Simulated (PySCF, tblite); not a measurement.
# C6H12O2: deprotonation, NMR shifts

Wanted: deprotonation, NMR shifts for C6H12O2 (`CCCCOC(C)=O`).

Computed with tblite 0.8.0 and PySCF 2.14.0 and routines of our own; the level stands in each step. Atoms count from 0.

## Step 1: The starting structure

20 atoms, charge 0, multiplicity 1; geometry from: start built from the parent or by distance geometry.

## Step 2: Relaxing the molecule with GFN2-xTB

Job settings and geometry (Å):

```
{"job": {"kind": "relax", "xc": "GFN2-xTB", "basis": "xTB"}, "charge": 0, "multiplicity": 1}
C      2.893300     1.308300     0.246500
C      1.530800     0.791200    -0.267400
C      1.274900    -0.624100     0.310300
C     -0.066000    -1.167800    -0.228200
O     -1.144300    -0.370100     0.280300
C     -2.383700    -0.771900    -0.154400
C     -3.422500     0.153200     0.390300
O     -2.590200    -1.727700    -0.853500
H      3.070400     2.307100    -0.155700
H      2.880800     1.381100     1.349500
H      3.692600     0.659600    -0.068400
H      1.542300     0.748100    -1.340300
H      0.737100     1.478900     0.072500
H      2.078300    -1.297800     0.018100
H      1.219900    -0.549700     1.402900
H     -0.072100    -1.197600    -1.282900
H     -0.189300    -2.197100     0.174100
H     -4.411100    -0.195600     0.056000
H     -3.408200     0.126400     1.502100
H     -3.243200     1.166800     0.047000
```

Started as:

```
$ OMP_NUM_THREADS=1 python redox_run.py task.json out
```

This one command runs all jobs of the session in turn.

Log:

```text
step      E/eV     max force
  0    -737.71316    2.300
  1    -737.83689    0.381
  2    -737.84790    0.306
  3    -737.85365    0.394
  4    -737.85570    0.186
  5    -737.85678    0.109
  6    -737.85785    0.064
  7    -737.85812    0.057
  8    -737.85844    0.029
  9    -737.85856    0.026
 10    -737.85867    0.023
 11    -737.85875    0.025
 12    -737.85884    0.021
 13    -737.85891    0.022
 14    -737.85900    0.019
 15    -737.85909    0.025
 16    -737.85918    0.026
 17    -737.85926    0.020
 18    -737.85936    0.026
 19    -737.85946    0.030
 20    -737.85956    0.023
 21    -737.85966    0.023
 22    -737.85975    0.022
 23    -737.85984    0.021
 24    -737.85994    0.024
 25    -737.86002    0.016
 26    -737.86007    0.017
 27    -737.86011    0.014
 28    -737.86014    0.015
 29    -737.86016    0.011
 30    -737.86017    0.008
```

Along the way:

| step | energy from step 0 (eV) | largest force (eV/Å) |
| --- | --- | --- |
| 0 | 0.0000 | 2.3005 |
| 1 | -0.1237 | 0.3809 |
| 2 | -0.1347 | 0.3056 |
| 3 | -0.1405 | 0.3938 |
| 4 | -0.1425 | 0.1862 |
| 5 | -0.1436 | 0.1092 |
| 6 | -0.1447 | 0.0638 |
| 7 | -0.1450 | 0.0568 |
| 8 | -0.1453 | 0.0293 |
| 9 | -0.1454 | 0.0256 |
| 10 | -0.1455 | 0.0229 |
| 11 | -0.1456 | 0.0245 |
| 12 | -0.1457 | 0.0205 |
| 13 | -0.1458 | 0.0215 |
| 14 | -0.1458 | 0.0187 |
| 15 | -0.1459 | 0.0255 |
| 16 | -0.1460 | 0.0259 |
| 17 | -0.1461 | 0.0203 |
| 18 | -0.1462 | 0.0265 |
| 19 | -0.1463 | 0.0297 |
| 20 | -0.1464 | 0.0232 |
| 21 | -0.1465 | 0.0231 |
| 22 | -0.1466 | 0.0221 |
| 23 | -0.1467 | 0.0206 |
| 24 | -0.1468 | 0.0241 |
| 25 | -0.1469 | 0.0160 |
| 26 | -0.1469 | 0.0166 |
| 27 | -0.1469 | 0.0139 |
| 28 | -0.1470 | 0.0153 |
| 29 | -0.1470 | 0.0110 |
| 30 | -0.1470 | 0.0082 |

Distances of close pairs at the start and the end, largest changes first:

| bond | before (Å) | after (Å) | change (Å) |
| --- | --- | --- | --- |
| C3–H15 | 1.055 | 1.096 | +0.041 |
| O4–C5 | 1.374 | 1.336 | -0.038 |
| C6–H18 | 1.112 | 1.087 | -0.025 |
| C2–C3 | 1.544 | 1.521 | -0.023 |
| C1–C2 | 1.550 | 1.527 | -0.023 |
| C0–C1 | 1.545 | 1.523 | -0.022 |
| C1–H11 | 1.074 | 1.092 | +0.019 |
| C0–H9 | 1.105 | 1.088 | -0.018 |

The end geometry stands in the next job.

## Step 3: Harmonic vibrations with GFN2-xTB

Job settings and geometry (Å):

```
{"job": {"kind": "ir", "xc": "GFN2-xTB", "basis": "xTB"}, "charge": 0, "multiplicity": 1}
C      2.868618     1.323376     0.246171
C      1.534317     0.779157    -0.247042
C      1.248661    -0.609385     0.321207
C     -0.051144    -1.190079    -0.214292
O     -1.142382    -0.395658     0.254492
C     -2.361081    -0.767083    -0.147026
C     -3.417308     0.153876     0.407268
O     -2.567395    -1.714391    -0.858383
H      3.050513     2.315008    -0.160455
H      2.876814     1.390556     1.331623
H      3.683487     0.671898    -0.062080
H      1.543639     0.726468    -1.338121
H      0.729412     1.453716     0.048718
H      2.059073    -1.291853     0.058864
H      1.187799    -0.552239     1.409349
H     -0.061969    -1.191070    -1.310435
H     -0.196280    -2.221649     0.126550
H     -4.396673    -0.171628     0.070669
H     -3.373582     0.143483     1.493493
H     -3.224817     1.168855     0.068214
```

Log:

```text
mode    cm-1     km/mol
  1      -9.8      0.48
  2      20.9      2.47
  3      67.2      0.71
  4      73.0      0.50
  5     168.6      3.68
  6     188.0      6.21
  7     229.5      0.55
  8     263.7      3.27
  9     288.5      1.03
 10     403.3      2.64
 11     490.5      4.61
 12     582.0     14.93
 13     629.9      7.24
 14     777.1      6.11
 15     855.5      6.03
 16     885.7      4.11
 17     947.6     11.47
 18     968.5      2.23
 19     976.0      3.78
 20    1007.4     34.75
 21    1019.3     29.61
 22    1083.9     14.38
 23    1107.5     24.23
 24    1140.2      6.60
 25    1148.1     16.95
 26    1209.0    420.56
 27    1218.1      3.27
 28    1239.7      1.22
 29    1278.1      0.52
 30    1299.5      0.87
 31    1334.5      1.88
 32    1366.4     35.18
 33    1367.7      3.77
 34    1416.4      1.11
 35    1445.7     17.02
 36    1446.3      9.20
 37    1469.0      1.18
 38    1473.0      0.55
 39    1494.6      0.05
 40    1503.6      3.23
 41    1505.9      2.07
 42    1780.8    462.33
 43    2918.6     25.86
 44    2940.4     21.98
 45    2971.8     13.70
 46    2984.3     33.24
 47    2994.3     35.18
 48    2998.5     42.94
 49    3033.2     58.41
 50    3035.8      5.57
 51    3037.8     51.23
 52    3041.0      3.74
 53    3043.8     32.13
 54    3068.8      9.08
ZPE 450.086  H(298)-E 479.709  G(298)-E 355.753 kJ/mol  S 415.75 J/(mol K)
```

The strongest bands and the atoms that carry them (share of the mass-weighted mode):

| cm⁻¹ | km/mol | atoms |
| --- | --- | --- |
| 1007 | 34.8 | H18 27 %, H19 26 %, C5 24 %, C6 17 % |
| 1209 | 420.6 | C5 61 %, O4 19 % |
| 1366 | 35.2 | H18 25 %, H19 25 %, H17 21 %, C6 19 % |
| 1781 | 462.3 | C5 63 %, O7 35 % |
| 2994 | 35.2 | H14 77 %, H12 11 % |
| 2998 | 42.9 | H12 66 %, H13 14 % |
| 3033 | 58.4 | H10 74 %, H9 14 % |
| 3038 | 51.2 | H9 67 %, H8 14 %, H10 10 % |

## Step 4: Optimising the geometry at PBE0-D3(BJ)/ma-def2-SVP

The job, as its differences from that of step 3:

```diff
@@ -1,2 +1,2 @@
-{"job": {"kind": "ir", "xc": "GFN2-xTB", "basis": "xTB"}, "charge": 0, "multiplicity": 1}
+{"job": {"xc": "PBE0", "basis": "ma-def2-SVP", "d3": "d3bj", "grid": 1, "kind": "geom"}, "charge": 0, "multiplicity": 1}
 C      2.868618     1.323376     0.246171
```

Log:

```text
step   0  E = -385.62953119  max force = 0.015970
step   1  E = -385.63117838  max force = 0.002586
step   2  E = -385.63120919  max force = 0.000444
step   3  E = -385.63119591  max force = 0.000622
step   4  E = -385.63119435  max force = 0.000347
step   5  E = -385.63119387  max force = 0.000057
step   6  E = -385.63119295  max force = 0.000058
optimisation converged
```

Wall time 1.8 min (1 thread of Intel Xeon Platinum 8488C, shared host); peak memory 0.87 GiB.

Along the way:

| step | energy from step 0 (eV) | largest force component (eV/Å) |
| --- | --- | --- |
| 0 | 0.0000 | 0.8212 |
| 1 | -0.0448 | 0.1330 |
| 2 | -0.0457 | 0.0228 |
| 3 | -0.0453 | 0.0320 |
| 4 | -0.0453 | 0.0178 |
| 5 | -0.0452 | 0.0029 |
| 6 | -0.0452 | 0.0030 |

Distances of close pairs at the start and the end, largest changes first:

| bond | before (Å) | after (Å) | change (Å) |
| --- | --- | --- | --- |
| C0–H9 | 1.088 | 1.102 | +0.014 |
| C0–H10 | 1.088 | 1.102 | +0.014 |
| C0–H8 | 1.087 | 1.101 | +0.013 |
| C6–H18 | 1.087 | 1.100 | +0.013 |
| C2–H13 | 1.091 | 1.104 | +0.013 |
| C2–H14 | 1.091 | 1.104 | +0.013 |
| C1–H11 | 1.092 | 1.105 | +0.012 |
| C6–H19 | 1.087 | 1.099 | +0.012 |

The next job starts from the end point, and lists it.

| at the end point | value |
| --- | --- |
| point group (found at 0.08 Å tolerance) | C1 |
| rotational constants (GHz, main isotopes) | 4.898, 0.853, 0.769 |
| dipole moment (D) | 2.22 |

## Step 5: Single point (C₆H₁₂O₂): wB97X-D3(BJ)/ma-def2-TZVP

Geometry: PBE0-D3(BJ)/ma-def2-SVP.

Job settings and geometry (Å):

```
{"job": {"kind": "sp", "xc": "wB97X", "basis": "ma-def2-TZVP", "d3": "d3bj", "grid": 2}, "charge": 0, "multiplicity": 1}
C      2.838706     1.383297     0.126678
C      1.517744     0.778906    -0.321859
C      1.255679    -0.596171     0.278278
C     -0.044195    -1.226010    -0.163407
O     -1.124176    -0.412745     0.296514
C     -2.358874    -0.799342    -0.045080
C     -3.396239     0.139610     0.495440
O     -2.582060    -1.784271    -0.702705
H      2.999934     2.377599    -0.316745
H      2.873274     1.499882     1.221912
H      3.691487     0.748315    -0.163539
H      1.498635     0.700443    -1.423593
H      0.687409     1.451763    -0.051373
H      2.069180    -1.287806    -0.002726
H      1.270928    -0.535324     1.380420
H     -0.103353    -1.308084    -1.261584
H     -0.164036    -2.242384     0.244495
H     -4.390654    -0.179273     0.164358
H     -3.353888     0.148579     1.594481
H     -3.193897     1.164471     0.152579
```

Log:

```text
coarse grid: 16128 points
cycle   1  E = -386.4842400783  dE =  1.282e+00  |g| = 9.377e-01  |ddm| = 3.189e+00
cycle   2  E = -386.4222223945  dE =  6.202e-02  |g| = 1.191e+00  |ddm| = 1.486e+00
cycle   3  E = -386.6539791342  dE = -2.318e-01  |g| = 1.178e-01  |ddm| = 8.294e-01
cycle   4  E = -386.6557997525  dE = -1.821e-03  |g| = 7.076e-02  |ddm| = 1.143e-01
cycle   5  E = -386.6566564457  dE = -8.567e-04  |g| = 1.070e-02  |ddm| = 5.563e-02
cycle   6  E = -386.6566854391  dE = -2.899e-05  |g| = 3.779e-03  |ddm| = 1.619e-02
cycle   7  E = -386.6566900098  dE = -4.571e-06  |g| = 1.031e-03  |ddm| = 6.296e-03
final grid: 154128 points
cycle   8  E = -386.6432758883  dE = -7.516e-05  |g| = 6.784e-03  |ddm| = 9.328e-02
cycle   9  E = -386.6432761717  dE = -2.834e-07  |g| = 6.886e-03  |ddm| = 1.250e-02
cycle  10  E = -386.6432836901  dE = -7.518e-06  |g| = 5.512e-04  |ddm| = 3.796e-03
cycle  11  E = -386.6432837380  dE = -4.792e-08  |g| = 3.086e-04  |ddm| = 1.016e-03
cycle  12  E = -386.6432837567  dE = -1.870e-08  |g| = 8.610e-05  |ddm| = 3.457e-04
cycle  13  E = -386.6432837581  dE = -1.363e-09  |g| = 2.993e-05  |ddm| = 9.303e-05
converged SCF energy = -386.6432837581
```

Run time: 42 s. Hardware: 1 thread of Intel Xeon Platinum 8488C, shared host; peak memory 1.6 GiB.

## Step 6: Optimising the geometry with GFN2-xTB

This step treats C₆H₁₁O₂−, `C=C([O-])OCCCC`.

Job settings and geometry (Å):

```
{"job": {"kind": "relax", "xc": "GFN2-xTB", "basis": "xTB"}, "charge": -1, "multiplicity": 1}
C      2.854900     1.377200     0.121400
C      1.507000     0.787600    -0.344900
C      1.273100    -0.603800     0.281500
C     -0.046700    -1.211400    -0.184000
O     -1.127400    -0.416600     0.307900
C     -2.369900    -0.801100    -0.053900
C     -3.395800     0.145400     0.484400
O     -2.570600    -1.775300    -0.697700
H      3.008900     2.370800    -0.318000
H      2.863900     1.497200     1.227200
H      3.684600     0.744300    -0.170400
H      1.490200     0.693700    -1.423700
H      0.676200     1.454100    -0.034800
H      2.076600    -1.289700    -0.011600
H      1.263500    -0.518400     1.380900
H     -0.109700    -1.306200    -1.240600
H     -0.162800    -2.236200     0.247500
H     -3.357400     0.137200     1.591000
H     -3.196000     1.170300     0.161000
```

Log:

```text
step      E/eV     max force
  0    -726.62369    4.671
  1    -726.77210    3.493
  2    -726.90771    0.888
  3    -726.94649    0.741
  4    -726.96767    0.490
  5    -726.97989    0.253
  6    -726.98653    0.304
  7    -727.00108    0.422
  8    -727.02237    0.564
  9    -727.06688    0.959
 10    -727.12635    1.232
 11    -727.24423    1.753
 12    -727.44538    1.593
 13    -727.68155    1.603
 14    -727.79870    1.328
 15    -727.95353    1.548
 16    -728.12745    1.447
 17    -728.31717    1.103
 18    -728.35793    1.087
 19    -728.41859    0.529
 20    -728.45206    0.523
 21    -728.47116    0.265
 22    -728.47948    0.229
 23    -728.48884    0.193
 24    -728.49431    0.184
 25    -728.49878    0.172
 26    -728.50252    0.170
 27    -728.50554    0.138
 28    -728.50742    0.111
 29    -728.50870    0.104
 30    -728.50993    0.105
 31    -728.51138    0.100
 32    -728.51283    0.076
 33    -728.51394    0.075
 34    -728.51480    0.064
 35    -728.51573    0.099
 36    -728.51703    0.130
 37    -728.51882    0.116
 38    -728.52100    0.098
 39    -728.52354    0.115
 40    -728.52662    0.133
 41    -728.52998    0.143
 42    -728.53287    0.098
 43    -728.53493    0.083
 44    -728.53651    0.103
 45    -728.53815    0.116
 46    -728.53994    0.093
 47    -728.54161    0.077
 48    -728.54310    0.073
 49    -728.54450    0.083
 50    -728.54583    0.076
 51    -728.54693    0.077
 52    -728.54775    0.075
 53    -728.54847    0.073
 54    -728.54929    0.064
 55    -728.55008    0.056
 56    -728.55074    0.059
 57    -728.55137    0.057
 58    -728.55199    0.062
 59    -728.55269    0.064
 60    -728.55341    0.060
 61    -728.55412    0.057
 62    -728.55488    0.062
 63    -728.55575    0.066
 64    -728.55674    0.074
 65    -728.55775    0.084
 66    -728.55903    0.101
 67    -728.56074    0.114
 68    -728.56317    0.144
 69    -728.56524    0.148
 70    -728.56673    0.086
 71    -728.56773    0.081
 72    -728.56894    0.089
 73    -728.57060    0.091
 74    -728.57230    0.108
 75    -728.57370    0.063
 76    -728.57459    0.082
 77    -728.57533    0.059
 78    -728.57620    0.088
 79    -728.57743    0.172
 80    -728.57754    0.198
 81    -728.57930    0.101
 82    -728.58019    0.076
 83    -728.58115    0.078
 84    -728.58199    0.086
 85    -728.58273    0.066
 86    -728.58346    0.066
 87    -728.58399    0.045
 88    -728.58436    0.078
 89    -728.58471    0.053
 90    -728.58512    0.039
 91    -728.58552    0.035
 92    -728.58576    0.051
 93    -728.58606    0.043
 94    -728.58635    0.062
 95    -728.58670    0.061
 96    -728.58701    0.048
 97    -728.58728    0.041
 98    -728.58755    0.038
 99    -728.58781    0.038
100    -728.58806    0.042
101    -728.58827    0.037
102    -728.58844    0.026
103    -728.58859    0.026
104    -728.58873    0.022
105    -728.58885    0.029
106    -728.58895    0.037
107    -728.58907    0.042
108    -728.58919    0.039
109    -728.58931    0.029
110    -728.58944    0.029
111    -728.58959    0.028
112    -728.58981    0.032
113    -728.59011    0.037
114    -728.59042    0.050
115    -728.59067    0.040
116    -728.59086    0.027
117    -728.59100    0.026
118    -728.59112    0.034
119    -728.59125    0.038
120    -728.59135    0.022
121    -728.59144    0.022
122    -728.59153    0.019
123    -728.59164    0.028
124    -728.59176    0.029
125    -728.59192    0.027
126    -728.59208    0.032
127    -728.59224    0.030
128    -728.59241    0.032
129    -728.59255    0.031
130    -728.59267    0.033
131    -728.59279    0.034
132    -728.59296    0.038
133    -728.59318    0.037
134    -728.59340    0.026
135    -728.59357    0.023
136    -728.59369    0.020
137    -728.59379    0.028
138    -728.59388    0.026
139    -728.59397    0.020
140    -728.59405    0.022
141    -728.59415    0.026
142    -728.59426    0.034
143    -728.59439    0.031
144    -728.59451    0.027
145    -728.59462    0.028
146    -728.59473    0.028
147    -728.59485    0.037
148    -728.59501    0.031
149    -728.59516    0.024
150    -728.59529    0.020
151    -728.59539    0.023
152    -728.59549    0.026
153    -728.59559    0.023
154    -728.59572    0.024
155    -728.59586    0.029
156    -728.59598    0.034
157    -728.59605    0.017
158    -728.59608    0.013
159    -728.59610    0.010
```

The steps of the relaxation: (not every step is listed)

| step | energy from step 0 (eV) | largest force (eV/Å) |
| --- | --- | --- |
| 0 | 0.0000 | 4.6706 |
| 1 | -0.1484 | 3.4933 |
| 2 | -0.2840 | 0.8875 |
| 3 | -0.3228 | 0.7405 |
| 4 | -0.3440 | 0.4905 |
| 5 | -0.3562 | 0.2527 |
| 6 | -0.3628 | 0.3037 |
| 7 | -0.3774 | 0.4217 |
| 8 | -0.3987 | 0.5639 |
| 22 | -1.8558 | 0.2292 |
| 36 | -1.8933 | 0.1303 |
| 50 | -1.9221 | 0.0764 |
| 64 | -1.9330 | 0.0743 |
| 78 | -1.9525 | 0.0876 |
| 92 | -1.9621 | 0.0510 |
| 106 | -1.9653 | 0.0369 |
| 120 | -1.9677 | 0.0216 |
| 134 | -1.9697 | 0.0262 |
| 148 | -1.9713 | 0.0309 |
| 154 | -1.9720 | 0.0242 |
| 155 | -1.9722 | 0.0293 |
| 156 | -1.9723 | 0.0340 |
| 157 | -1.9724 | 0.0167 |
| 158 | -1.9724 | 0.0134 |
| 159 | -1.9724 | 0.0099 |

Close pairs (by a distance rule), those that changed most:

| bond | before (Å) | after (Å) | change (Å) |
| --- | --- | --- | --- |
| C5–C6 | 1.496 | 1.348 | -0.148 |
| O4–C5 | 1.350 | 1.476 | +0.126 |
| C5–O7 | 1.185 | 1.247 | +0.062 |
| C3–O4 | 1.429 | 1.387 | -0.042 |
| C3–H15 | 1.063 | 1.104 | +0.041 |
| C6–H17 | 1.107 | 1.077 | -0.031 |
| C0–H9 | 1.112 | 1.088 | -0.024 |
| C0–C1 | 1.543 | 1.525 | -0.019 |

The final coordinates are the input of the step that follows.

## Step 7: Harmonic vibrations with GFN2-xTB

Job settings and geometry (Å):

```
{"job": {"kind": "ir", "xc": "GFN2-xTB", "basis": "xTB"}, "charge": -1, "multiplicity": 1}
C      2.816921     1.321168     0.312726
C      1.610514     0.774937    -0.442715
C      1.175179    -0.595481     0.066045
C     -0.102449    -1.072903    -0.641180
O     -1.174723    -0.219586    -0.425796
C     -2.214658    -0.755641     0.474760
C     -3.161000     0.169803     0.732335
O     -2.088335    -1.935953     0.856517
H      3.105759     2.300715    -0.067981
H      2.587150     1.419621     1.371923
H      3.668662     0.648572     0.211149
H      1.848010     0.704894    -1.508576
H      0.762873     1.453281    -0.335497
H      1.971652    -1.330508    -0.091918
H      0.966328    -0.535087     1.135848
H      0.085464    -1.144147    -1.726796
H     -0.382297    -2.069355    -0.255468
H     -4.004705    -0.069107     1.357263
H     -3.107692     1.154005     0.300623
```

Log:

```text
mode    cm-1     km/mol
  1      31.4      3.83
  2      57.5      1.19
  3      86.3      0.23
  4      99.7      1.10
  5     219.8      5.51
  6     231.1      0.15
  7     309.3      3.30
  8     320.7      3.02
  9     434.9     16.59
 10     494.9     49.44
 11     511.8     30.62
 12     601.5      1.31
 13     619.7      3.89
 14     655.9     24.22
 15     692.5    238.33
 16     785.1      6.00
 17     877.0     19.18
 18     893.8      5.02
 19     974.7      5.83
 20     992.0     42.55
 21    1013.3     19.48
 22    1077.7     36.81
 23    1102.7     68.23
 24    1134.8     66.42
 25    1144.3      9.80
 26    1221.6    148.66
 27    1227.5      9.54
 28    1245.8     15.82
 29    1279.2     13.57
 30    1299.7      6.02
 31    1344.1      6.71
 32    1358.7      1.60
 33    1406.6      0.05
 34    1428.6     57.45
 35    1446.1     28.15
 36    1482.8      1.43
 37    1497.3      0.31
 38    1510.4      0.46
 39    1514.3      0.43
 40    1787.9    563.77
 41    2801.8     86.83
 42    2817.2    116.63
 43    2924.4     99.37
 44    2947.6     64.99
 45    2984.4     48.01
 46    2992.5     11.88
 47    3002.6     84.05
 48    3007.3     92.34
 49    3025.9     50.78
 50    3077.4     72.38
 51    3096.4    187.51
ZPE 413.252  H(298)-E 441.142  G(298)-E 323.148 kJ/mol  S 395.75 J/(mol K)
```

Which atoms move in the most intense modes:

| cm⁻¹ | km/mol | atoms |
| --- | --- | --- |
| 692 | 238.3 | O4 32 %, C5 29 % |
| 1222 | 148.7 | C5 28 %, O7 20 %, H17 18 %, C6 16 % |
| 1788 | 563.8 | C5 67 %, C6 18 %, O7 13 % |
| 2802 | 86.8 | H15 66 %, H16 26 % |
| 2817 | 116.6 | H16 68 %, H15 28 % |
| 2924 | 99.4 | H13 90 % |
| 3007 | 92.3 | H10 53 %, H12 35 % |
| 3096 | 187.5 | H18 48 %, H17 42 % |

## Step 8: Relaxing the molecule at PBE0-D3(BJ)/ma-def2-SVP

This step treats C₆H₁₁O₂−, `C=C([O-])OCCCC`.

The job, as its differences from that of step 7:

```diff
@@ -1,2 +1,2 @@
-{"job": {"kind": "ir", "xc": "GFN2-xTB", "basis": "xTB"}, "charge": -1, "multiplicity": 1}
+{"job": {"xc": "PBE0", "basis": "ma-def2-SVP", "d3": "d3bj", "grid": 1, "kind": "geom"}, "charge": -1, "multiplicity": 1}
 C      2.816921     1.321168     0.312726
```

Log:

```text
step   0  E = -385.02397042  max force = 0.022089
step   1  E = -385.02738168  max force = 0.002643
step   2  E = -385.02755478  max force = 0.001556
step   3  E = -385.02762865  max force = 0.002408
step   4  E = -385.02773673  max force = 0.002347
step   5  E = -385.02783405  max force = 0.002250
step   6  E = -385.02789710  max force = 0.001253
step   7  E = -385.02796210  max force = 0.001460
step   8  E = -385.02799312  max force = 0.001100
step   9  E = -385.02799037  max force = 0.000407
step  10  E = -385.02799362  max force = 0.000348
optimisation converged
```

Wall time 2.7 min (1 thread of Intel Xeon Platinum 8488C, shared host); peak memory 1 GiB.

Along the way:

| step | energy from step 0 (eV) | largest force component (eV/Å) |
| --- | --- | --- |
| 0 | 0.0000 | 1.1359 |
| 1 | -0.0928 | 0.1359 |
| 2 | -0.0975 | 0.0800 |
| 3 | -0.0995 | 0.1238 |
| 4 | -0.1025 | 0.1207 |
| 5 | -0.1051 | 0.1157 |
| 6 | -0.1069 | 0.0644 |
| 7 | -0.1086 | 0.0751 |
| 8 | -0.1095 | 0.0566 |
| 9 | -0.1094 | 0.0209 |
| 10 | -0.1095 | 0.0179 |

Close pairs (by a distance rule), those that changed most:

| bond | before (Å) | after (Å) | change (Å) |
| --- | --- | --- | --- |
| O4–C5 | 1.476 | 1.434 | -0.042 |
| C5–C6 | 1.348 | 1.382 | +0.034 |
| C6–H18 | 1.076 | 1.091 | +0.015 |
| C6–H17 | 1.077 | 1.091 | +0.014 |
| C0–H9 | 1.088 | 1.102 | +0.014 |
| C0–H10 | 1.090 | 1.104 | +0.014 |
| C0–H8 | 1.090 | 1.103 | +0.013 |
| C2–H13 | 1.095 | 1.108 | +0.013 |

The end geometry stands in the next job.

| at the end point | value |
| --- | --- |
| point group (found at 0.08 Å tolerance) | C1 |
| rotational constants (GHz, main isotopes) | 3.591, 1.066, 0.986 |

[end of part 1 of 4]
